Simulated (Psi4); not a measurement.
# CH2BCl2F (SMILES FB(Cl)CCl): HSE06/6-31G(d) (spherical functions)

Aim: the vertical ionisation energy of CH2BCl2F at HSE06/6-31G* (spherical functions), from 2 runs. 

The calculation is run with Psi4 1.11.

## 1. The molecule

The species is CH2BCl2F (7 atoms), meant as a singlet with charge 0. As SMILES, `FB(Cl)CCl`. Geometry: relaxed at PBE0-D4/def2-TZVP. This is one conformer, not always the lowest.

Bond lengths: F1–B2 1.315 Å, B2–Cl3 1.747 Å, B2–C4 1.569 Å, C4–Cl5 1.795 Å, C4–H6 1.089 Å, C4–H7 1.087 Å. Angles: F1–B2–Cl3 118.1°, F1–B2–C4 120.1°, Cl3–B2–C4 121.8°, B2–C4–Cl5 103.6°, B2–C4–H6 113.2°, B2–C4–H7 114.4°, Cl5–C4–H6 107.3°, Cl5–C4–H7 107.4°, H6–C4–H7 110.3°.

## 2. Energy and gradient at HSE06/6-31G(d) (spherical functions)

Contents of ch2bcl2f.dat:

```
memory 2200 mb

molecule system {
  0 1
  F
  B 1 1.315006
  Cl 2 1.74747 1 118.10323
  C 2 1.568774 1 120.10324 3 -178.83371
  Cl 4 1.794636 2 103.5702 1 86.72214
  H 4 1.089441 2 113.18603 1 -29.16073
  H 4 1.087379 6 110.28616 2 129.6187
  symmetry c1
  no_reorient
  no_com
}

set {
  reference rks
  puream true
  e_convergence 1e-09
  d_convergence 1e-08
  scf_type pk
  dft_radial_points 99
  dft_spherical_points 590
}

e_tot, wfn = gradient("hse06/6-31G*", return_wfn=True)
oeprop(wfn, "MULLIKEN_CHARGES", "LOWDIN_CHARGES", "QUADRUPOLE")
```

Started as:

```sh
$ psi4 -i ch2bcl2f.dat -o ch2bcl2f.out -n 1
```

ch2bcl2f.out (excerpt; [...] marks lines left out):

```text
[...]
  Running in c1 symmetry.
[...]
  Nuclear repulsion =  251.699492855747650
[...]
  Multiplicity = 1
[...]
  Nalpha       = 28
  Nbeta        = 28
[...]
    Number of basis functions: 82
[...]
   @RKS iter   1: -1083.92076218532247   -1.69392e-01   5.98981e-03 DIIS/ADIIS
[...]
   @RKS iter  11: -1084.03592105812027   -6.59384e-12   8.36508e-09 DIIS
[...]
    Orbital Energies [Eh]
    ---------------------
    Doubly Occupied:
       1A   -101.699810     2A   -101.698151     3A    -24.798861
       4A    -10.274248     5A     -9.526299     6A     -9.521934
       7A     -7.256958     8A     -7.255764     9A     -7.252054
      10A     -7.250223    11A     -7.245593    12A     -7.245173
      13A     -6.885505    14A     -1.254071    15A     -0.882846
      16A     -0.859087    17A     -0.697934    18A     -0.574396
      19A     -0.504325    20A     -0.493016    21A     -0.480775
      22A     -0.450725    23A     -0.430675    24A     -0.385692
      25A     -0.352811    26A     -0.336399    27A     -0.309656
      28A     -0.300519
[...]
  @RKS Final Energy: -1084.03592105812027
   => Energetics <=
    Nuclear Repulsion Energy =            251.6994928557476499
    One-Electron Energy =               -1996.8979320623741387
    Two-Electron Energy =                 720.1411172279582615
    DFT Exchange-Correlation Energy =     -58.9785990794522164
    Empirical Dispersion Energy =           0.0000000000000000
    VV10 Nonlocal Energy =                  0.0000000000000000
    Total Energy =                      -1084.0359210581204934
[...]
  -Total Gradient:
     Atom            X                  Y                   Z
    ------   -----------------  -----------------  -----------------
       1        0.000040759521     0.000066877361     0.003414793763
       2       -0.001115556767     0.000381098753    -0.000127586483
       3       -0.000019564212     0.002283898349    -0.001335036563
       4       -0.000928982684     0.000436622692    -0.000192612566
       5        0.004697993621    -0.001644529978    -0.000620716029
       6       -0.001344996044    -0.001177126325     0.000620339082
       7       -0.001340760726    -0.000324860807    -0.001763820781
[...]
 Multipole Moments:
 ------------------------------------------------------------------------------------
     Multipole            Electronic (a.u.)      Nuclear  (a.u.)        Total (a.u.)
 ------------------------------------------------------------------------------------
 L = 1.  Multiply by 2.5417464519 to convert [e a0] to [Debye]
 Dipole X            :         -0.7284052            1.3836114            0.6552062
 Dipole Y            :         -3.1682432            3.5111906            0.3429474
 Dipole Z            :         -2.2049778            2.3358347            0.1308569
 Magnitude           :                                                    0.7510204
 L = 2.  Multiply by 1.3450342976 to convert [e a0^2] to [Debye ang]
 Quadrupole XX       :       -167.4720980          137.2501452          -30.2219528
 Quadrupole XY       :        156.8991535         -154.7229175            2.1762360
[...]
  Mulliken Charges: (a.u.)
   Center  Symbol    Alpha    Beta     Spin     Total
       1     F     4.60482  4.60482  0.00000 -0.20965
       2     B     2.25035  2.25035  0.00000  0.49931
       3    CL     8.56107  8.56107  0.00000 -0.12214
       4     C     3.30441  3.30441  0.00000 -0.60881
       5    CL     8.52178  8.52178  0.00000 -0.04356
       6     H     0.37993  0.37993  0.00000  0.24015
       7     H     0.37765  0.37765  0.00000  0.24470
   Total alpha = 28.00000, Total beta = 28.00000, Total charge =  0.00000
  Lowdin Charges: (a.u.)
[...]
```

It took 32 s on 1 thread of Intel Xeon 6975P-C (Granite Rapids), shared host; peak memory 1.1 GiB.

## 3. The doublet cation at the same level

Contents of job.json:

```json
{
  "schema_name": "qcschema_input",
  "schema_version": 1,
  "molecule": {
    "schema_name": "qcschema_molecule",
    "schema_version": 2,
    "symbols": ["F", "B", "Cl", "C", "Cl", "H", "H"],
    "geometry": [2.73896905, -1.45168761, 1.925064, 0.6706638, -1.41143644, 0.54820955, -0.46959694, -4.27777303, -0.63022366, -0.67406531, 1.16426027, -0.04006219, 0.91595025, 2.27485231, -2.82211699, -0.3960866, 2.57815335, 1.4303337, -2.67018301, 0.99512978, -0.49756489],
    "molecular_charge": 1,
    "molecular_multiplicity": 2,
    "fix_symmetry": "c1",
    "fix_com": true,
    "fix_orientation": true
  },
  "driver": "gradient",
  "model": {
    "method": "hse06",
    "basis": "6-31G*"
  },
  "keywords": {
    "reference": "uks",
    "puream": true,
    "e_convergence": 1e-09,
    "d_convergence": 1e-08,
    "scf_type": "pk",
    "dft_radial_points": 99,
    "dft_spherical_points": 590,
    "maxiter": 100
  }
}
```

Started as:

```sh
$ psi4 --qcschema job.json -n 1 --memory 2200MB
```

stdout (excerpt; [...] marks lines left out):

```text
[...]
  Running in c1 symmetry.
[...]
  Nuclear repulsion =  251.699498220549827
[...]
  Multiplicity = 2
[...]
  Nalpha       = 28
  Nbeta        = 27
[...]
    Number of basis functions: 82
[...]
   @UKS iter   1: -1083.50220568021928    2.49165e-01   6.12125e-03 DIIS/ADIIS
[...]
   @UKS iter  20: -1083.63540959524403   -5.91172e-12   5.74640e-09 DIIS
[...]
   @S^2 Observed:                7.539441561E-01
[...]
  @UKS Final Energy: -1083.63540959524403
   => Energetics <=
    Nuclear Repulsion Energy =            251.6994982205498275
    One-Electron Energy =               -1983.2368519055428351
    Two-Electron Energy =                 706.5752475475778738
    DFT Exchange-Correlation Energy =     -58.6733034578288724
    Empirical Dispersion Energy =           0.0000000000000000
    VV10 Nonlocal Energy =                  0.0000000000000000
    Total Energy =                      -1083.6354095952440275
[...]
 Multipole Moments:
 ------------------------------------------------------------------------------------
     Multipole            Electronic (a.u.)      Nuclear  (a.u.)        Total (a.u.)
 ------------------------------------------------------------------------------------
 L = 1.  Multiply by 2.5417464519 to convert [e a0] to [Debye]
 Dipole X            :        -28.7270702           28.4813852           -0.2456850
 Dipole Y            :         43.8569042          -43.6131782            0.2437261
 Dipole Z            :         37.1823305          -37.9307716           -0.7484411
 Magnitude           :                                                    0.8245773
[...]
  -Total Gradient:
     Atom            X                  Y                   Z
    ------   -----------------  -----------------  -----------------
       1        0.014229340276    -0.008581822139     0.008426521678
       2       -0.036632209757     0.045117464245    -0.019359176617
       3        0.003843271207    -0.012469892818    -0.000900057626
       4        0.016648928126    -0.035406878379     0.035871166025
       5        0.007475382410     0.006171394279    -0.016661241961
       6       -0.008293574473     0.001812202776    -0.009179133286
       7        0.002739860506     0.003379562012     0.001807556582
[...]
```

The result, in JSON:

```text
{
 "driver": "gradient",
 "model": {
  "method": "hse06",
  "basis": "6-31G*"
 },
 "success": true,
 "return_result": [0.01422934027639483, -0.008581822139173344, 0.008426521678375404, -0.03663220975680673, 0.0451174642447528, -0.019359176616848633, 0.0038432712074935316, -0.012469892818158579, -0.0009000576256208564, 0.01664892812563757, -0.03540687837885999, 0.035871166025107884, 0.007475382410289208, 0.006171394278678202, -0.0166612419606144, -0.008293574473105234, 0.0018122027758843418, -0.00917913328592998, 0.0027398605064013204, 0.0033795620120579736, 0.0018075565820511452],
 "properties": {
  "calcinfo_nbasis": 82,
  "calcinfo_nmo": 82,
  "calcinfo_nalpha": 28,
  "calcinfo_nbeta": 27,
  "calcinfo_natom": 7,
  "nuclear_repulsion_energy": 251.69949822054983,
  "return_energy": -1083.635409595244,
  "return_gradient": [0.01422934027639483, -0.008581822139173344, 0.008426521678375404, -0.03663220975680673, 0.0451174642447528, -0.019359176616848633, 0.0038432712074935316, -0.012469892818158579, -0.0009000576256208564, 0.01664892812563757, -0.03540687837885999, 0.035871166025107884, 0.007475382410289208, 0.006171394278678202, -0.0166612419606144, -0.008293574473105234, 0.0018122027758843418, -0.00917913328592998, 0.0027398605064013204, 0.0033795620120579736, 0.0018075565820511452],
  "scf_one_electron_energy": -1983.2368519055428,
  "scf_two_electron_energy": 706.5752475475779,
  "scf_xc_energy": -58.67330345782887,
  "scf_dipole_moment": [-0.24568495312616534, 0.24372606886645087, -0.7484411456732403],
  "scf_total_energy": -1083.635409595244,
  "scf_total_gradient": [0.01422934027639483, -0.008581822139173344, 0.008426521678375404, -0.03663220975680673, 0.0451174642447528, -0.019359176616848633, 0.0038432712074935316, -0.012469892818158579, -0.0009000576256208564, 0.01664892812563757, -0.03540687837885999, 0.035871166025107884, 0.007475382410289208, 0.006171394278678202, -0.0166612419606144, -0.008293574473105234, 0.0018122027758843418, -0.00917913328592998, 0.0027398605064013204, 0.0033795620120579736, 0.0018075565820511452],
  "scf_iterations": 20
 }
}
```

Wall time 56 s (1 thread of Intel Xeon 6975P-C (Granite Rapids), shared host); peak memory 1.1 GiB.

## 4. Outcome

At HSE06/6-31G* (spherical functions):

| quantity | value |
| --- | --- |
| singlet CH2BCl2F: total energy | -1084.03592 Eh |
| singlet CH2BCl2F: dipole moment | 1.91 D |
| singlet CH2BCl2F: HOMO energy | -8.18 eV |
| singlet CH2BCl2F: LUMO energy | -1.52 eV |
| singlet CH2BCl2F: HOMO–LUMO gap | 6.65 eV |
| singlet CH2BCl2F: largest force on an atom | 0.258 eV/Å |
| doublet cation: total energy | -1083.63541 Eh |
| doublet cation: HOMO energy (highest over α and β) | -14.64 eV |
| doublet cation: LUMO energy (lowest over α and β) | -13.55 eV |
| doublet cation: ⟨S²⟩ | 0.754 |
| doublet cation: largest force on an atom | 3.150 eV/Å |
| vertical ionisation energy (to the doublet cation) | 10.898 eV |

**Reading.** Removing an electron at fixed nuclei costs 10.90 eV (251 kcal/mol). The largest force (singlet CH2BCl2F) is 0.26 eV/Å: the shape isn't a stationary point for this species at this level. The negative HOMO energy of the first species, 8.18 eV, lies 2.72 eV below that difference.
